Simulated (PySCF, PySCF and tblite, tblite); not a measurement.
# C₅H₁₂Ge: a path driven as ring inversion, and NMR exchange, part 2 of 2

PySCF and tblite. Atoms count from 0.

## Step 14: Single-point energy, saddle of leg 1: PBE0/pcSseg-1

What the job is given:

```
{"job": {"kind": "sp", "xc": "PBE0", "basis": "pcSseg-1", "pop": false}, "charge": 0, "multiplicity": 1}
C     -1.281088     0.317414     0.451030
C     -0.493195     1.402386    -0.285774
C      0.965348     1.438316     0.165219
Ge     1.672049    -0.412963     0.253363
C      0.225380    -1.613738    -0.383323
C     -1.197384    -1.042206    -0.241580
H     -0.902744     0.231259     1.474084
H     -2.334567     0.601902     0.509975
H     -0.543915     1.210166    -1.359988
H     -0.949844     2.380215    -0.109227
H      1.552520     2.062900    -0.508364
H      1.025906     1.893007     1.155120
H      2.912997    -0.611205    -0.580737
H      2.090198    -0.761514     1.660699
H      0.423111    -1.841918    -1.431887
H      0.298440    -2.563465     0.147092
H     -1.816879    -1.747597     0.317375
H     -1.646333    -0.942959    -1.233075
```

What it wrote:

```text
coarse grid: 62984 points
cycle   1  E = -2273.9185613317  dE = -1.972e-01  |g| = 9.217e-01  |ddm| = 3.747e+00
cycle   2  E = -2273.8746795280  dE =  4.388e-02  |g| = 9.788e-01  |ddm| = 1.061e+00
cycle   3  E = -2273.9997660739  dE = -1.251e-01  |g| = 1.005e-01  |ddm| = 6.906e-01
cycle   4  E = -2274.0018818687  dE = -2.116e-03  |g| = 3.465e-02  |ddm| = 1.106e-01
cycle   5  E = -2274.0021297840  dE = -2.479e-04  |g| = 5.306e-03  |ddm| = 3.157e-02
cycle   6  E = -2274.0021353029  dE = -5.519e-06  |g| = 5.722e-04  |ddm| = 5.814e-03
final grid: 133544 points
cycle   7  E = -2274.0021123642  dE = -1.052e-07  |g| = 4.046e-04  |ddm| = 2.195e-03
cycle   8  E = -2274.0021123685  dE = -4.333e-09  |g| = 4.444e-04  |ddm| = 7.911e-04
cycle   9  E = -2274.0021124003  dE = -3.174e-08  |g| = 5.273e-05  |ddm| = 3.579e-04
cycle  10  E = -2274.0021124008  dE = -5.061e-10  |g| = 7.871e-06  |ddm| = 5.221e-05
converged SCF energy = -2274.0021124008
```

Wall time 9.2 s (1 thread of Intel Xeon Platinum 8488C, shared host); peak memory 0.72 GiB.

In short: HOMO -7.62 eV, LUMO 1.11 eV; dipole 0.79 D.

Single-point energy, minimum 1: PBE0/pcSseg-1:

What the job is given:

```
{"job": {"kind": "sp", "xc": "PBE0", "basis": "pcSseg-1", "pop": false}, "charge": 0, "multiplicity": 1}
C     -1.282428     0.344267     0.442715
C     -0.462740     1.352772    -0.364293
C      0.983773     1.402906     0.129912
Ge     1.634576    -0.457796     0.363438
C      0.224960    -1.491818    -0.554720
C     -1.178540    -1.092132    -0.083365
H     -0.932369     0.373739     1.479235
H     -2.335745     0.634178     0.446197
H     -0.489690     1.077942    -1.420425
H     -0.909164     2.347019    -0.276914
H      1.603609     1.957864    -0.575200
H      1.023391     1.939176     1.078876
H      2.986213    -0.705472    -0.257156
H      1.781133    -0.834866     1.815749
H      0.330786    -1.266667    -1.618820
H      0.356686    -2.568873    -0.456181
H     -1.496684    -1.765871     0.715158
H     -1.880318    -1.223558    -0.911920
```

What it wrote:

```text
coarse grid: 62984 points
cycle   1  E = -2273.9188704112  dE = -1.845e-01  |g| = 9.233e-01  |ddm| = 3.755e+00
cycle   2  E = -2273.8723233958  dE =  4.655e-02  |g| = 9.849e-01  |ddm| = 1.072e+00
cycle   3  E = -2274.0005585714  dE = -1.282e-01  |g| = 1.039e-01  |ddm| = 7.024e-01
cycle   4  E = -2274.0028634502  dE = -2.305e-03  |g| = 3.677e-02  |ddm| = 1.166e-01
cycle   5  E = -2274.0031376148  dE = -2.742e-04  |g| = 5.367e-03  |ddm| = 3.322e-02
cycle   6  E = -2274.0031432670  dE = -5.652e-06  |g| = 6.456e-04  |ddm| = 6.037e-03
final grid: 133544 points
cycle   7  E = -2274.0031384752  dE = -1.266e-07  |g| = 5.000e-04  |ddm| = 2.491e-03
cycle   8  E = -2274.0031384831  dE = -7.924e-09  |g| = 5.470e-04  |ddm| = 1.102e-03
cycle   9  E = -2274.0031385341  dE = -5.103e-08  |g| = 6.411e-05  |ddm| = 4.725e-04
cycle  10  E = -2274.0031385348  dE = -6.644e-10  |g| = 7.053e-06  |ddm| = 6.298e-05
converged SCF energy = -2274.0031385348
```

It took 9.2 s on 1 thread of Intel Xeon Platinum 8488C, shared host; peak memory 0.72 GiB.

In short: HOMO -7.65 eV, LUMO 1.16 eV; dipole 0.73 D.

## Step 15: Single-point energy, minimum 2: PBE0/pcSseg-1

What the job is given:

```
{"job": {"kind": "sp", "xc": "PBE0", "basis": "pcSseg-1", "pop": false}, "charge": 0, "multiplicity": 1}
C     -1.458382     0.444960    -0.038358
C     -0.303790     1.399872    -0.361538
C      0.913088     1.209095     0.540571
Ge     1.723037    -0.525154     0.032285
C      0.104580    -1.519845    -0.527564
C     -1.047029    -0.987000     0.321525
H     -2.033168     0.848856     0.799205
H     -2.124698     0.418775    -0.904625
H      0.008379     1.251660    -1.400069
H     -0.675456     2.425571    -0.285711
H      1.605928     2.039556     0.405931
H      0.609514     1.210243     1.587857
H      2.735394    -0.379376    -1.076513
H      2.438001    -1.197017     1.178293
H     -0.105888    -1.366365    -1.586380
H      0.210738    -2.593601    -0.373700
H     -0.747607    -1.023625     1.373639
H     -1.924147    -1.632086     0.218937
```

What it wrote:

```text
coarse grid: 62984 points
cycle   1  E = -2273.9202692081  dE = -1.817e-01  |g| = 9.251e-01  |ddm| = 3.770e+00
cycle   2  E = -2273.8715319672  dE =  4.874e-02  |g| = 9.909e-01  |ddm| = 1.092e+00
cycle   3  E = -2274.0024197812  dE = -1.309e-01  |g| = 1.061e-01  |ddm| = 7.214e-01
cycle   4  E = -2274.0048561857  dE = -2.436e-03  |g| = 3.737e-02  |ddm| = 1.203e-01
cycle   5  E = -2274.0051341051  dE = -2.779e-04  |g| = 5.549e-03  |ddm| = 3.368e-02
cycle   6  E = -2274.0051402172  dE = -6.112e-06  |g| = 6.063e-04  |ddm| = 6.354e-03
final grid: 133544 points
cycle   7  E = -2274.0051463149  dE = -1.684e-07  |g| = 4.440e-04  |ddm| = 2.497e-03
cycle   8  E = -2274.0051463245  dE = -9.554e-09  |g| = 5.099e-04  |ddm| = 1.028e-03
cycle   9  E = -2274.0051463604  dE = -3.591e-08  |g| = 6.012e-05  |ddm| = 4.202e-04
cycle  10  E = -2274.0051463610  dE = -5.998e-10  |g| = 4.453e-06  |ddm| = 6.176e-05
converged SCF energy = -2274.0051463610
```

Run time: 9.4 s. Hardware: 1 thread of Intel Xeon Platinum 8488C, shared host; peak memory 0.72 GiB.

Key values: HOMO -7.70 eV, LUMO 1.17 eV; dipole 0.68 D.

Single-point energy, saddle of leg 3: PBE0/pcSseg-1:

What the job is given:

```
{"job": {"kind": "sp", "xc": "PBE0", "basis": "pcSseg-1", "pop": false}, "charge": 0, "multiplicity": 1}
C     -1.223234     0.436655    -0.508702
C     -0.427433     1.535468     0.194603
C      1.066577     1.225919     0.402089
Ge     1.629296    -0.587237    -0.177516
C      0.012228    -1.735056    -0.130553
C     -1.198810    -0.888587     0.255464
H     -2.254501     0.782330    -0.615111
H     -0.820544     0.278914    -1.513798
H     -0.529314     2.454674    -0.387064
H     -0.895063     1.721117     1.164799
H      1.675018     1.966039    -0.118294
H      1.315271     1.326031     1.459847
H      2.225741    -0.556650    -1.563391
H      2.738100    -1.093063     0.711384
H     -0.149785    -2.167246    -1.119125
H      0.127579    -2.566440     0.565201
H     -1.177999    -0.679757     1.327558
H     -2.113127    -1.453109     0.052606
```

What it wrote:

```text
coarse grid: 62984 points
cycle   1  E = -2273.9185226350  dE = -1.975e-01  |g| = 9.217e-01  |ddm| = 3.746e+00
cycle   2  E = -2273.8746340015  dE =  4.389e-02  |g| = 9.788e-01  |ddm| = 1.061e+00
cycle   3  E = -2273.9997284560  dE = -1.251e-01  |g| = 1.005e-01  |ddm| = 6.907e-01
cycle   4  E = -2274.0018448953  dE = -2.116e-03  |g| = 3.465e-02  |ddm| = 1.106e-01
cycle   5  E = -2274.0020929113  dE = -2.480e-04  |g| = 5.306e-03  |ddm| = 3.157e-02
cycle   6  E = -2274.0020984318  dE = -5.521e-06  |g| = 5.722e-04  |ddm| = 5.814e-03
final grid: 133544 points
cycle   7  E = -2274.0021340969  dE = -1.323e-07  |g| = 4.165e-04  |ddm| = 2.476e-03
cycle   8  E = -2274.0021340964  dE =  4.993e-10  |g| = 4.793e-04  |ddm| = 8.541e-04
cycle   9  E = -2274.0021341361  dE = -3.972e-08  |g| = 4.859e-05  |ddm| = 3.901e-04
cycle  10  E = -2274.0021341366  dE = -4.802e-10  |g| = 9.384e-06  |ddm| = 5.311e-05
converged SCF energy = -2274.0021341366
```

It took 9.4 s on 1 thread of Intel Xeon Platinum 8488C, shared host; peak memory 0.72 GiB.

Key values: HOMO -7.62 eV, LUMO 1.11 eV; dipole 0.79 D.

## Step 16: Kinetics and line shapes

What the job is given:

```
{"job": {"smiles": "C1C[CH2][GeH2][CH2]C1", "charge": 0, "mult": 1, "motion": "ring", "what": "6-membered ring", "atoms": [0, 1, 2, 3, 4, 5], "ring": [0, 1, 2, 3, 4, 5], "study": "path", "level": {"kind": "nmr", "xc": "PBE0", "basis": "pcSseg-1"}, "fields": [250, 270, 900], "first": 3, "seed": 583, "kind": "path"}, "charge": 0, "multiplicity": 1}
C     -1.395408     0.317343     0.234425
C     -0.460417     1.454445    -0.177408
C      0.938035     1.323876     0.421281
Ge     1.717510    -0.407019    -0.120631
C      0.210063    -1.658228     0.122914
C     -1.064923    -1.021596    -0.424978
H     -1.365396     0.201392     1.321026
H     -2.416729     0.594232    -0.040685
H     -0.388558     1.475468    -1.268692
H     -0.900384     2.405590     0.138207
H      1.553764     2.168496     0.109883
H      0.870852     1.362333     1.510512
H      2.152813    -0.368941    -1.562888
H      2.936535    -0.784959     0.682339
H      0.385923    -2.615704    -0.368767
H      0.083095    -1.864768     1.187617
H     -1.904507    -1.707001    -0.272735
H     -0.961027    -0.868642    -1.503078
```

What it wrote:

```text
stationary points (kcal/mol above the start)
  n  kind          group   xTB      DFT    lowest mode
  0  minimum      Cs       0.00     0.00     121.4
  1  saddle       C1       4.62     5.19    -108.4
  2  intermediate C1       3.95     4.42     115.9
  3  saddle       C1       4.77     4.75    -101.2
  4  intermediate C2       3.17     3.13      96.2
  5  saddle       C1       4.62     5.17    -108.2
  6  minimum      Cs      -0.00     0.00     120.4

GFN2-xTB energies: T/K, barrier G, reaction G (kcal/mol), k forward, k back (1/s)
 150.00     4.85     0.00   5.99e+05   6.01e+05
 200.00     4.93     0.00   3.52e+07   3.52e+07
 250.00     5.02     0.00   4.07e+08   4.07e+08
 298.15     5.13     0.00   1.98e+09   1.98e+09
 350.00     5.27    -0.00   6.71e+09   6.71e+09
 400.00     5.41    -0.00   1.61e+10   1.61e+10
 500.00     5.72    -0.00    5.5e+10    5.5e+10

PBE0/pcSseg-1 + D3(BJ) energies: T/K, barrier G, reaction G (kcal/mol), k forward, k back (1/s)
 150.00     5.14     0.00   1.75e+05   1.76e+05
 200.00     5.20     0.00   1.41e+07   1.41e+07
 250.00     5.28     0.00   1.97e+08   1.97e+08
 298.15     5.38     0.00   1.08e+09   1.08e+09
 350.00     5.50     0.00      4e+09      4e+09
 400.00     5.63     0.00   1.03e+10   1.03e+10
 500.00     5.93     0.00   3.83e+10   3.83e+10
```

Barriers by level (kcal/mol; entropies in cal/(mol K)). 

```csv
level,ΔE‡,with zero-point,ΔH‡,ΔS‡,ΔG‡ (298 K),ΔE of reaction,k at 298 K (1/s),effective ΔG‡
GFN2-xTB,4.77,4.76,4.36,-2.6,5.13,0.00,2e+09,4.77
PBE0/pcSseg-1 + D3(BJ),5.19,5.10,4.75,-2.1,5.38,0.00,1.1e+09,5.13
```

Sites that the driver pairs across this motion, and where their lines would merge (no couplings; faster rotations or exchange between molecules can average them sooner):

```csv
nucleus,sites: shielding (ppm),proton frequency (MHz),spread (Hz),coalescence (K),lines at 298 K
1H,H6: 30.68; H7: 29.86,250,205,112,1
1H,H6: 30.68; H7: 29.86,270,221,112,1
1H,H6: 30.68; H7: 29.86,900,736,118,1
1H,"H8, H17: 30.30; H9, H16: 29.51",250,198,112,1
1H,"H8, H17: 30.30; H9, H16: 29.51",270,214,112,1
1H,"H8, H17: 30.30; H9, H16: 29.51",900,714,118,1
1H,"H10, H14: 30.51; H11, H15: 30.78",250,66,107,1
1H,"H10, H14: 30.51; H11, H15: 30.78",270,71,107,1
1H,"H10, H14: 30.51; H11, H15: 30.78",900,237,113,1
1H,H12: 27.92; H13: 27.83,250,22,102,1
1H,H12: 27.92; H13: 27.83,270,24,102,1
1H,H12: 27.92; H13: 27.83,900,80,108,1
```

## Step 17: Outcome

The summary covers parts 1 to 2.

```
                        quantity                              value
barrier (PBE0/pcSseg-1 + D3(BJ))   ΔE‡ 5.2, ΔG‡(298 K) 5.4 kcal/mol
              barrier (GFN2-xTB)                   ΔE‡ 4.8 kcal/mol
                   rate at 298 K                        1.1e+09 s⁻¹
                 end of the path  the start, renumbered or mirrored
            coalescence of 1H H6                   118 K at 900 MHz
```

What this shows: The barrier is 5.2 kcal/mol at the DFT level (xTB: 4.8); with thermal terms and the count of paths the DFT value gives a rate of 1.1e+09 s⁻¹ at 298 K. An error of 1.4 kcal/mol changes that rate tenfold. The 1H lines of H6 and its partners, 736 Hz apart at 900 MHz, merge at 118 K, so by this path alone the exchange at 298 K is fast for them; other paths were not followed. It was not proven that each saddle links the two ends.
